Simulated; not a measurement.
# Be2CdTe3: from a guess to a relaxed structure, part 3 of 4

The task: take a trial cell of Be2CdTe3 to zero force and stress.

DFT PBE, scalar-relativistic, plane waves, PAW. The steps go on from the part before.

## (4) Another rough relaxation

The end of the coarse run is made exact in the group found at a tolerance of 0.06 Å and reduced to its primitive cell.

File input.yaml:

```yaml
crystal:
  lattice:
    - [2.2434593311, -11.3590647264, 0.0]
    - [2.2434593311, 11.3590647264, 0.0]
    - [0.0, 0.0, 3.582844527]
  atoms:
    - { symbol: Be, position: [0.2461927398, 0.7538072602, 0.5] }
    - { symbol: Be, position: [0.7538072602, 0.2461927398, 0.5] }
    - { symbol: Cd, position: [0.0, 0.0, 0.0] }
    - { symbol: Te, position: [0.5, 0.5, 0.5] }
    - { symbol: Te, position: [0.3174905904, 0.6825094096, 0.0] }
    - { symbol: Te, position: [0.6825094096, 0.3174905904, 0.0] }
basis:
  ecutwfc: 420
kpoints:
  mp_grid: { grid: [4, 4, 6] }
hamiltonian:
  xc: pbe
scf:
  occupations: { method: gaussian, width: 0.1 }
  lower_state_search: "off"
output:
  forces: true
  stress: true
  eigenvalues: true
relax:
  adjacent_minimum: "off"
  f_tol: 0.04
  max_steps: 70
  cell: { stress_tol: 0.4 }
```

Command:

```console
dft run input.yaml --threads 1 --pin off --max-ram 2560MiB --backend cpu --events-out ev --progress --plain --runs-dir out
```

The program printed, cut to the lines that bear on the results:

```text
[...]
relax step  25: F+E_penalty+E_count = -29378.41826050 eV  Δ(F+E_penalty+E_count) = +2.114e-4 eV  max|allowed force component| = 5.371e-3 eV/Å  Δτ_max = 0.0000 Å  P = -0.031 GPa  Ω = 177.042 Å³  stress off target by 6.45e-2 GPa  SCF on the basis re-selected at this cell (its energy is not [...]
SCF converged after 5 iterations
Free energy (F): -29378.418260 eV
[...]
E sigma→0 (E₀):  -29378.409242 eV
[...]
    - [1.7838291031580784, 11.865795258690056, 0.0]
    - [0.0, 0.0, 4.1821101682734945]
  atoms:
    - { symbol: Be, position: [0.28703307675195555, 0.7129669232480444, 0.5] }
    - { symbol: Be, position: [0.7129669232480444, 0.28703307675195555, 0.5] }
    - { symbol: Cd, position: [-5.885971739781515e-19, 5.885971739781515e-19, 0.0] }
    - { symbol: Te, position: [0.5, 0.5, 0.5] }
    - { symbol: Te, position: [0.33670159619737816, 0.6632984038026218, 0.0] }
    - { symbol: Te, position: [0.6632984038026218, 0.33670159619737816, 0.0] }
```

It took 6.3 min on 1 thread of Arm Neoverse V2, shared host; peak memory 0.51 GiB.

## (5) Coarse relaxation, continued

The end of the coarse run is made exact in the group found at a tolerance of 0.06 Å and reduced to its primitive cell.

File input.yaml:

```yaml
crystal:
  lattice:
    - [1.7838291032, -11.8657952587, 0.0]
    - [1.7838291032, 11.8657952587, 0.0]
    - [0.0, 0.0, 4.1821101683]
  atoms:
    - { symbol: Be, position: [0.2870330768, 0.7129669232, 0.5] }
    - { symbol: Be, position: [0.7129669232, 0.2870330768, 0.5] }
    - { symbol: Cd, position: [0.0, 0.0, 0.0] }
    - { symbol: Te, position: [0.5, 0.5, 0.5] }
    - { symbol: Te, position: [0.3367015962, 0.6632984038, 0.0] }
    - { symbol: Te, position: [0.6632984038, 0.3367015962, 0.0] }
basis:
  ecutwfc: 420
kpoints:
  mp_grid: { grid: [6, 6, 4] }
hamiltonian:
  xc: pbe
scf:
  occupations: { method: gaussian, width: 0.1 }
  lower_state_search: "off"
output:
  forces: true
  stress: true
  eigenvalues: true
relax:
  adjacent_minimum: "off"
  f_tol: 0.04
  max_steps: 70
  cell: { stress_tol: 0.4 }
```

Command:

```console
dft run input.yaml --threads 1 --pin off --max-ram 2560MiB --backend cpu --events-out ev --progress --plain --runs-dir out
```

The program printed:

```text
Warning: RAYON_NUM_THREADS=1 ignored (pool sized by the plan → 1); use --threads N
basis.fft_grid_basis auto: the FFT boxes are laid along the combinations [[1, 1, 0], [0, 1, 0], [0, 0, 1]] of the cell's own vectors, 3.568, 11.999 and 4.182 Å long. The dense box has 24×81×30 points. Along the cell's own vectors, as sized, it would have 81×81×30, 3.38 times as many. Of the 8 symmetry operations that the crystal satisfies within crystal.symmetry.tolerance (time reversal apart; of a slab, those that keep its plane) the dense box along the cell's own vectors carries 8, and the one as laid loses 4 of those. basis.fft_grid_basis: typed keeps the cell's own vectors: state it where this run's energies or levels are differenced outside the engine with another run's, or held beside a run that keeps those vectors.
[... 10 set-up lines as earlier in the session ...]
Crystal: 6 atoms, lattice volume = 177.042 Å³
Basis set: ecut = 420 eV, 3415 PW (Γ), FFT grids on a1+a2, a2, a3, exchange–correlation on 48×162×60 points (8 copies of the dense FFT grid, shifted against one another)
Bands: 44, of which v1, the nominal top of the filled ones, is band 36 counted from 1 (35 counted from 0)
[... 1 set-up line as earlier in the session ...]
Space group: Cmmm (ITA 65), of the structure as read, at distance tolerance 5.6e-5 Å
k-points: 39 of 144
[... 10 set-up lines as earlier in the session ...]
SCF iter   1: F=—  HF=-29377.951676 eV  |F-HF|=—  |Δ(HF+E_count)|=         —  Δρ=3.51e-3  dr2=4.44e-2  ethr=1.77e-3  ⟨swp⟩=10.2  Hψ=8144  notcnv=0  defer=8
preconditioner: auto → LDOS  [metal: Δε(μ)=0.009 eV  Ē_g=9.335 eV  σ=0.100 eV  W_gap=0.05  n_scr=42 (ndim 8)  ℏωp=16.3 eV  f_vac=0.076  D(μ)=3.88/eV (n_scr^D=24)  β→1.0]
SCF iter   2: F=—  HF=-29377.945725 eV  |F-HF|=—  |Δ(HF+E_count)|=   5.95e-3  Δρ=1.10e-3  dr2=7.32e-3  ethr=6.16e-5  ⟨swp⟩=2.0  Hψ=2823  notcnv=0  defer=43
SCF iter   3: F=—  HF=-29377.945351 eV  |F-HF|=—  |Δ(HF+E_count)|=   3.74e-4  Δρ=2.73e-4  dr2=1.50e-4  ethr=1.02e-5  ⟨swp⟩=2.0  Hψ=2027  notcnv=0  defer=43
SCF iter   4: F=—  HF=-29377.945391 eV  |F-HF|=—  |Δ(HF+E_count)|=   4.01e-5  Δρ=1.83e-4  dr2=7.79e-5  ethr=2.09e-7  ⟨swp⟩=2.0  Hψ=2730  notcnv=0  defer=43
SCF iter   5: F=—  HF=-29377.945324 eV  |F-HF|=—  |Δ(HF+E_count)|=   6.70e-5  Δρ=3.76e-5  dr2=5.14e-6  ethr=1.08e-7  ⟨swp⟩=2.0  Hψ=2685  notcnv=0  defer=43
SCF iter   6: F=—  HF=-29377.945324 eV  |F-HF|=—  |Δ(HF+E_count)|=   5.31e-8  Δρ=1.77e-5  dr2=5.19e-7  ethr=7.13e-9  ⟨swp⟩=2.0  Hψ=2717  notcnv=0  defer=43
SCF iter   7: F=-29377.945324 eV  HF=-29377.945324 eV  |F-HF|=1.11e-8  |Δ(HF+E_count)|=   4.32e-8  Δρ=4.77e-6  dr2=3.85e-8  ethr=1.39e-10  ⟨swp⟩=10.9  Hψ=7910  notcnv=0
SCF 1 converged in 7 iterations: F = -29377.945324 eV  dr2 = 3.85e-8
relax step   1: F+E_penalty+E_count = -29377.94532367 eV  Δ(F+E_penalty+E_count) = +0.000e0 eV  max|allowed force component| = 1.652e-1 eV/Å  Δτ_max = 0.0000 Å  P = +0.748 GPa  Ω = 177.042 Å³  (7 SCF iters, dr2 threshold 1.00e-7 eV, accepted)
Crystal: 6 atoms, lattice volume = 184.143 Å³
Basis set: ecut = 420 eV, 3573 PW (Γ), FFT grids on a1+a2, a2, a3, exchange–correlation on 48×162×60 points (8 copies of the dense FFT grid, shifted against one another)
Initial density: handed on by an earlier stage of this run
Initial wavefunctions: those handed on with the density
iter 1 solved again at ethr=3.51e-4 eV; its pass at ethr=3.10e-3 eV (dr2=2.53e-1 eV) is discarded
SCF iter   1: F=—  HF=-29378.117551 eV  |F-HF|=—  |Δ(HF+E_count)|=         —  Δρ=5.16e-3  dr2=2.51e-1  ethr=3.51e-4  ⟨swp⟩=1.2  Hψ=8457  notcnv=0
preconditioner: auto → LDOS  [metal: Δε(μ)=0.111 eV  Ē_g=9.280 eV  σ=0.100 eV  W_gap=0.46  n_scr=42 (ndim 8)  ℏωp=16.0 eV  f_vac=0.084  D(μ)=2.01/eV (n_scr^D=4)  β→1.0]
SCF iter   2: F=—  HF=-29378.122170 eV  |F-HF|=—  |Δ(HF+E_count)|=   4.62e-3  Δρ=4.21e-3  dr2=2.66e-1  ethr=3.49e-4  ⟨swp⟩=3.1  Hψ=2474  notcnv=0  defer=3
SCF iter   3: F=—  HF=-29378.090502 eV  |F-HF|=—  |Δ(HF+E_count)|=   3.17e-2  Δρ=6.79e-4  dr2=1.68e-3  ethr=3.49e-4  ⟨swp⟩=2.1  Hψ=2222  notcnv=0  defer=51
SCF iter   4: F=—  HF=-29378.090451 eV  |F-HF|=—  |Δ(HF+E_count)|=   5.15e-5  Δρ=2.25e-4  dr2=2.38e-4  ethr=2.33e-6  ⟨swp⟩=2.0  Hψ=2846  notcnv=0  defer=51
SCF iter   5: F=—  HF=-29378.090500 eV  |F-HF|=—  |Δ(HF+E_count)|=   4.90e-5  Δρ=7.01e-5  dr2=9.86e-6  ethr=3.31e-7  ⟨swp⟩=2.3  Hψ=2659  notcnv=0  defer=51
SCF iter   6: F=—  HF=-29378.090504 eV  |F-HF|=—  |Δ(HF+E_count)|=   3.92e-6  Δρ=2.87e-5  dr2=1.64e-6  ethr=1.37e-8  ⟨swp⟩=2.0  Hψ=2979  notcnv=0  defer=51
SCF iter   7: F=-29378.090504 eV  HF=-29378.090504 eV  |F-HF|=3.77e-8  |Δ(HF+E_count)|=   3.20e-7  Δρ=1.14e-5  dr2=2.44e-7  ethr=8.33e-10  ⟨swp⟩=10.5  Hψ=7724  notcnv=0
the search or the solves at the SCF's close seem to have found levels that the self-consistency loop had missed (the run counts 2). By its estimate they hold under 1e-12 electrons; where the run keeps them, the occupations were computed again with them
SCF 2 converged in 7 iterations: F = -29378.090504 eV  dr2 = 2.44e-7
relax step   2: F+E_penalty+E_count = -29378.09050412 eV  Δ(F+E_penalty+E_count) = -1.452e-1 eV  max|allowed force component| = 2.142e-1 eV/Å  Δτ_max = 0.0408 Å  P = -0.216 GPa  Ω = 184.143 Å³  energy of the carried Pulay correction = -1.149e-3 eV  (7 SCF iters, dr2 threshold 6.00e-7 eV, accepted)
Crystal: 6 atoms, lattice volume = 183.990 Å³
Basis set: ecut = 420 eV, 3605 PW (Γ), FFT grids on a1+a2, a2, a3, exchange–correlation on 48×162×60 points (8 copies of the dense FFT grid, shifted against one another)
iter 1 solved again at ethr=9.31e-5 eV; its pass at ethr=3.10e-3 eV (dr2=6.70e-2 eV) is discarded
SCF iter   1: F=—  HF=-29378.115641 eV  |F-HF|=—  |Δ(HF+E_count)|=         —  Δρ=5.91e-3  dr2=6.72e-2  ethr=9.31e-5  ⟨swp⟩=1.8  Hψ=9901  notcnv=0
preconditioner: auto → LDOS  [insulator: Δε(μ)=0.146 eV  Ē_g=9.433 eV  σ=0.100 eV  W_gap=0.55  n_scr=42 (ndim 8)  ℏωp=16.0 eV  f_vac=0.103  D(μ)=1.88/eV (n_scr^D=4)  ε∞_Penn≈3.9  β→1.0]
SCF iter   2: F=—  HF=-29378.102047 eV  |F-HF|=—  |Δ(HF+E_count)|=   1.36e-2  Δρ=1.75e-3  dr2=1.07e-2  ethr=9.31e-5  ⟨swp⟩=2.0  Hψ=2655  notcnv=0
SCF iter   3: F=—  HF=-29378.100295 eV  |F-HF|=—  |Δ(HF+E_count)|=   1.75e-3  Δρ=8.57e-4  dr2=3.19e-3  ethr=1.49e-5  ⟨swp⟩=2.0  Hψ=2877  notcnv=0
SCF iter   4: F=—  HF=-29378.099576 eV  |F-HF|=—  |Δ(HF+E_count)|=   7.19e-4  Δρ=1.69e-4  dr2=1.10e-4  ethr=4.43e-6  ⟨swp⟩=2.0  Hψ=2731  notcnv=0
SCF iter   5: F=—  HF=-29378.099776 eV  |F-HF|=—  |Δ(HF+E_count)|=   2.00e-4  Δρ=5.25e-5  dr2=8.48e-6  ethr=1.53e-7  ⟨swp⟩=2.0  Hψ=2242  notcnv=0
SCF iter   6: F=—  HF=-29378.099778 eV  |F-HF|=—  |Δ(HF+E_count)|=   2.05e-6  Δρ=2.05e-5  dr2=6.93e-7  ethr=1.18e-8  ⟨swp⟩=2.0  Hψ=2279  notcnv=0
SCF iter   7: F=-29378.099778 eV  HF=-29378.099778 eV  |F-HF|=1.08e-9  |Δ(HF+E_count)|=   1.11e-7  Δρ=5.10e-6  dr2=4.94e-8  ethr=8.33e-10  ⟨swp⟩=8.2  Hψ=7824  notcnv=0
SCF 3 converged in 7 iterations: F = -29378.099778 eV  dr2 = 4.94e-8
relax step   3: F+E_penalty+E_count = -29378.09977753 eV  Δ(F+E_penalty+E_count) = -9.273e-3 eV  max|allowed force component| = 7.961e-1 eV/Å  Δτ_max = 0.1275 Å  P = +2.462 GPa  Ω = 183.990 Å³  energy of the carried Pulay correction = -1.124e-3 eV  (7 SCF iters, dr2 threshold 6.00e-7 eV, accepted)
[... 12 lines left out ...]
relax step   4: F+E_penalty+E_count = -29378.23630178 eV  Δ(F+E_penalty+E_count) = -1.365e-1 eV  max|allowed force component| = 1.251e-1 eV/Å  Δτ_max = 0.0850 Å  P = -0.431 GPa  Ω = 195.654 Å³  energy of the carried Pulay correction = -2.918e-3 eV  (7 SCF iters, dr2 threshold 6.00e-7 eV, accepted)
[... 12 lines left out ...]
relax step   5: F+E_penalty+E_count = -29378.22790187 eV  Δ(F+E_penalty+E_count) = +8.400e-3 eV  max|allowed force component| = 2.269e-1 eV/Å  Δτ_max = 0.1147 Å  P = -0.012 GPa  Ω = 192.352 Å³  energy of the carried Pulay correction = -2.421e-3 eV  (7 SCF iters, dr2 threshold 6.00e-7 eV, rejected (line search))
[... 13 lines left out ...]
relax step   6: F+E_penalty+E_count = -29378.25200660 eV  Δ(F+E_penalty+E_count) = -1.570e-2 eV  max|allowed force component| = 2.362e-2 eV/Å  Δτ_max = 0.0278 Å  P = -0.115 GPa  Ω = 194.433 Å³  energy of the carried Pulay correction = -2.735e-3 eV  (8 SCF iters, accepted)
Basis set: ecut = 420 eV, 3803 PW (Γ), FFT grids on a1+a2, a2, a3, exchange–correlation on 60×180×54 points (8 copies of the dense FFT grid, shifted against one another)
Initial wavefunctions: pseudopotential atomic-orbital guess (no wavefunctions were taken with the density)
iter 1 solved again at ethr=1.03e-5 eV; its pass at ethr=3.10e-3 eV (dr2=7.40e-3 eV) is discarded
SCF iter   1: F=—  HF=-29378.253390 eV  |F-HF|=—  |Δ(HF+E_count)|=         —  Δρ=3.13e-4  dr2=9.23e-6  ethr=1.03e-5  ⟨swp⟩=2.4  Hψ=10515  notcnv=0
eigensolver tolerance schedule: the retry pair's looser diagonalisation over-reported the residual by 800.76 of it (diagonalisation noise at an unbounded share of the residual, at the tolerance the schedule requests for it); recorded, not acted on — ethr = c·dr2/N_el stays at c = 1.0e-1
preconditioner: auto → LDOS  [insulator: Δε(μ)=0.135 eV  Ē_g=9.245 eV  σ=0.100 eV  W_gap=0.61  n_scr=42 (ndim 8)  ℏωp=15.5 eV  f_vac=0.114  D(μ)=2.17/eV (n_scr^D=4)  ε∞_Penn≈3.8  β→1.0]
SCF iter   2: F=—  HF=-29378.258478 eV  |F-HF|=—  |Δ(HF+E_count)|=   5.09e-3  Δρ=4.40e-5  dr2=3.99e-6  ethr=1.28e-8  ⟨swp⟩=3.0  Hψ=3616  notcnv=0
SCF iter   3: F=—  HF=-29378.258473 eV  |F-HF|=—  |Δ(HF+E_count)|=   5.17e-6  Δρ=2.32e-5  dr2=9.62e-7  ethr=5.54e-9  ⟨swp⟩=2.0  Hψ=3119  notcnv=0
SCF iter   4: F=—  HF=-29378.258475 eV  |F-HF|=—  |Δ(HF+E_count)|=   2.18e-6  Δρ=5.06e-6  dr2=3.63e-8  ethr=1.34e-9  ⟨swp⟩=2.0  Hψ=3076  notcnv=0
SCF iter   5: F=—  HF=-29378.258475 eV  |F-HF|=—  |Δ(HF+E_count)|=   1.35e-7  Δρ=1.69e-6  dr2=1.67e-8  ethr=5.04e-11  ⟨swp⟩=2.0  Hψ=3119  notcnv=0
SCF iter   6: F=-29378.258475 eV  HF=-29378.258475 eV  |F-HF|=1.46e-10  |Δ(HF+E_count)|=   4.70e-9  Δρ=6.49e-7  dr2=9.88e-10  ethr=5.33e-12  ⟨swp⟩=4.8  Hψ=6575  notcnv=0
SCF 7 converged in 6 iterations: F = -29378.258475 eV  dr2 = 9.88e-10
relax step   7: F+E_penalty+E_count = -29378.25847487 eV  Δ(F+E_penalty+E_count) = -6.468e-3 eV  max|allowed force component| = 2.370e-2 eV/Å  Δτ_max = 0.0000 Å  P = -0.058 GPa  Ω = 194.433 Å³  stress off target by 3.43e-1 GPa  SCF on the basis re-selected at this cell (its energy is not comparable with the rows above)  (6 SCF iters)
basis re-selected at this cell: Δ(F+E_penalty+E_count) = -6.468e-3 eV, ΔP = +0.057 GPa vs the last step (what re-selecting the basis moved, of the pressure what is left beyond the Pulay correction that the steps carried, after the strain that the cell walked since its last selection, with what the two solves' SCF thresholds leave and, on support functions, any second-order correction that the steps lacked; it is no measure of the basis error at this ecutwfc). The dense FFT grid was sized anew with the basis: this SCF ran on 30×90×27 points, the steps before it on 24×81×30, so part of this shift can come from that change (see relax.cell in the input reference). This SCF's stress stands 3.43e-1 GPa from its target on what of the cell is left free (relax.cell.stress_tol is 4.00e-1 GPa) and its largest allowed force component is 2.37e-2 eV/Å (relax.f_tol is 4.00e-2 eV/Å): within both
SCF converged after 6 iterations
Free energy (F): -29378.258475 eV
Harris-Foulkes:  -29378.258475 eV  (|F-HF|=1.46e-10)
Internal energy: -29378.247614 eV  (E = F + TS)
E sigma→0 (E₀):  -29378.253044 eV
Entropy (-TS):   -0.010861 eV (-1.810 meV/atom)
Fermi energy:    4.992066 eV
--- Per-component energies (eV) ---
  E_band       = -1498.725148
  E_kinetic    = 1078.398186
  E_local      = -10788.789852  (includes V_loc(G=0)·N_el)
  E_nonlocal   = -887.042920
  E_hartree    = 5675.657788
  E_xc         = -583.316418
  E_vxc        = -567.862318  (∫ρ·V_xc dr)
  E_paw        = -18190.319948  (= ΣΔE_a)
  E_vpaw       = -1684.742962  (= ΣTr[D̂ρ^β])
  E_aug_tail   = -0.000583  (compensation charges beyond the density's cutoff)
  E_ewald      = -5682.833868
  E_smearing   = -0.010861  (= −TS)
  E_closure    = -0.000000  (closes the sum)
  Σ components = -29378.258475   (vs F -29378.258475, Δ=0.00e0)
--- Forces (eV/Å), atoms counted from 1 ---
  atom   1  Be     0.00000000     0.01831369     0.00000000
  atom   2  Be     0.00000000    -0.01831369    -0.00000000
  atom   3  Cd    -0.00000000     0.00000000     0.00000000
  atom   4  Te    -0.00000000    -0.00000000     0.00000000
  atom   5  Te     0.00000000     0.02370181     0.00000000
  atom   6  Te     0.00000000    -0.02370181    -0.00000000
  max |Σ_I F_I| component: 7.89e-30 eV/Å
--- Stress (GPa, compression-positive) ---
        0.077270      -0.000000      -0.000000
       -0.000000       0.092660       0.000000
       -0.000000       0.000000      -0.343355
  P = ⅓ Tr σ = -0.0578 GPa (-0.578 kbar)
--- Band table (eV; the first three rows and the last of 39) ---
  k-point 0: bands = ["-97.6264", "-58.6925", "-58.6858", "-58.6803", "-31.3855", "-31.3777", "-31.2075", "-31.1845", "-31.1459", "-31.0689", "-31.0689", "-31.0448", "-31.0447", "-31.0334", "-31.0330", "-31.0135", "-31.0133", "-31.0044", "-31.0040", "-6.6139", "-6.0051", "-5.7088", "-3.6906", "-3.6429", "-3.4497", "-3.4480", "-3.2086", "1.2865", "2.4561", "3.0388", "3.6107", "3.6202", "3.8146", "4.2284", "4.2593", "5.0452", "5.2190", "6.2254", "8.1330", "8.3979", "9.0744", "9.9517", "10.4677", "10.5799"]
  k-point 1: bands = ["-97.6264", "-58.6925", "-58.6861", "-58.6803", "-31.3853", "-31.3757", "-31.2080", "-31.1845", "-31.1451", "-31.0677", "-31.0677", "-31.0453", "-31.0453", "-31.0333", "-31.0329", "-31.0136", "-31.0134", "-31.0030", "-31.0026", "-6.1948", "-5.7408", "-5.4587", "-3.7937", "-3.6600", "-3.5009", "-3.4469", "-3.3334", "0.8493", "1.2758", "1.8395", "2.1383", "2.9552", "4.3467", "4.4231", "4.7255", "5.3859", "5.7602", "7.4919", "8.3739", "9.1474", "9.4339", "9.8576", "10.8829", "11.0193"]
  k-point 2: bands = ["-97.6264", "-58.6925", "-58.6864", "-58.6803", "-31.3851", "-31.3738", "-31.2084", "-31.1844", "-31.1443", "-31.0666", "-31.0666", "-31.0459", "-31.0458", "-31.0333", "-31.0329", "-31.0136", "-31.0134", "-31.0016", "-31.0012", "-5.5674", "-5.4228", "-5.1565", "-3.9319", "-3.8253", "-3.5517", "-3.4566", "-3.4441", "-0.2031", "-0.0714", "0.6216", "2.7287", "3.8344", "4.1676", "4.5248", "5.5329", "5.5930", "5.8118", "7.2442", "7.8754", "8.9799", "9.8444", "9.8610", "10.5405", "10.5908"]
  k-point 38: bands = ["-97.6264", "-58.6925", "-58.6864", "-58.6803", "-31.3851", "-31.3738", "-31.2084", "-31.1844", "-31.1443", "-31.0666", "-31.0666", "-31.0459", "-31.0458", "-31.0333", "-31.0329", "-31.0136", "-31.0134", "-31.0016", "-31.0012", "-5.5674", "-5.4219", "-5.1578", "-3.9319", "-3.8253", "-3.5517", "-3.4564", "-3.4441", "-0.2079", "-0.0628", "0.6330", "2.6182", "3.9962", "4.0184", "4.7307", "5.5308", "5.5929", "5.8145", "7.2445", "7.5736", "8.9500", "9.8398", "9.8471", "9.9695", "10.5931"]
--- Relaxed structure (6 steps of the walk, 5 accepted, 1 SCFs on fresh bases) ---
  F+E_penalty+E_count = -29378.25847487 eV   max|allowed force component| = 2.370e-2 eV/Å   (the final SCF, on the basis selected at the relaxed cell)
  cell:  # Å, volume = 194.4326 Å³
    - [2.0251279498060057, -12.048724571791809, 7.138728584438e-33]
    - [2.0251279498060057, 12.048724571791809, -6.037423318638972e-33]
    - [1.2909812779257192e-33, -2.32197327071362e-33, 3.984240052421913]
  atoms:
    - { symbol: Be, position: [0.28406907925318525, 0.7159309207468147, 0.4999999999999999] }
    - { symbol: Be, position: [0.7159309207468147, 0.28406907925318525, 0.4999999999999999] }
    - { symbol: Cd, position: [-1.461952981790188e-19, 1.46195298179014e-19, 0.0] }
    - { symbol: Te, position: [0.5, 0.5, 0.4999999999999999] }
    - { symbol: Te, position: [0.3316748776058478, 0.6683251223941522, 0.0] }
    - { symbol: Te, position: [0.6683251223941522, 0.3316748776058478, -1.7105694144590052e-49] }
```

Run time: 2.5 min. Hardware: 1 thread of Arm Neoverse V2, shared host; peak memory 0.57 GiB.

Relaxation path:

| step | E - E(step 1) (eV/cell) | largest force component (eV/Å) | pressure (GPa) | volume (Å³) |
| --- | --- | --- | --- | --- |
| 1 | 0.0000 | 0.1652 | 0.75 | 177.04 |
| 2 | -0.1452 | 0.2142 | -0.22 | 184.14 |
| 3 | -0.1545 | 0.7961 | 2.46 | 183.99 |
| 4 | -0.2910 | 0.1251 | -0.43 | 195.65 |
| 5 | -0.2826 | 0.2269 | -0.01 | 192.35 |
| 6 | -0.3067 | 0.0236 | -0.11 | 194.43 |
| 7 | -0.3132 | 0.0237 | -0.06 | 194.43 |

Step 1 is the start. Step 7 repeats the geometry before it on a plane-wave basis chosen anew for that cell, so its energy need not be comparable with the rows above. Step 5 was tried and not accepted.

Lengths and angles in the start's conventional setting:

|  | before | after | change |
| --- | --- | --- | --- |
| a (Å) | 3.568 | 4.050 | +13.5 % |
| b (Å) | 23.732 | 24.097 | +1.5 % |
| c (Å) | 4.182 | 3.984 | -4.7 % |
| volume (Å³/atom) | 29.51 | 32.41 | +9.8 % |
| shortest distance (Å) | 2.400 | 2.299 | -4.2 % |
| space group (0.01 Å) | Cmmm | Cmmm | same |

The end holds layers, chains or molecules that no bond joins, and this functional has no dispersion term, so the space between them comes out too large.

Forces and stress were held to the start's 8 operations: a distortion of lower symmetry was not tested.

(Continued in part 4 of 4.)
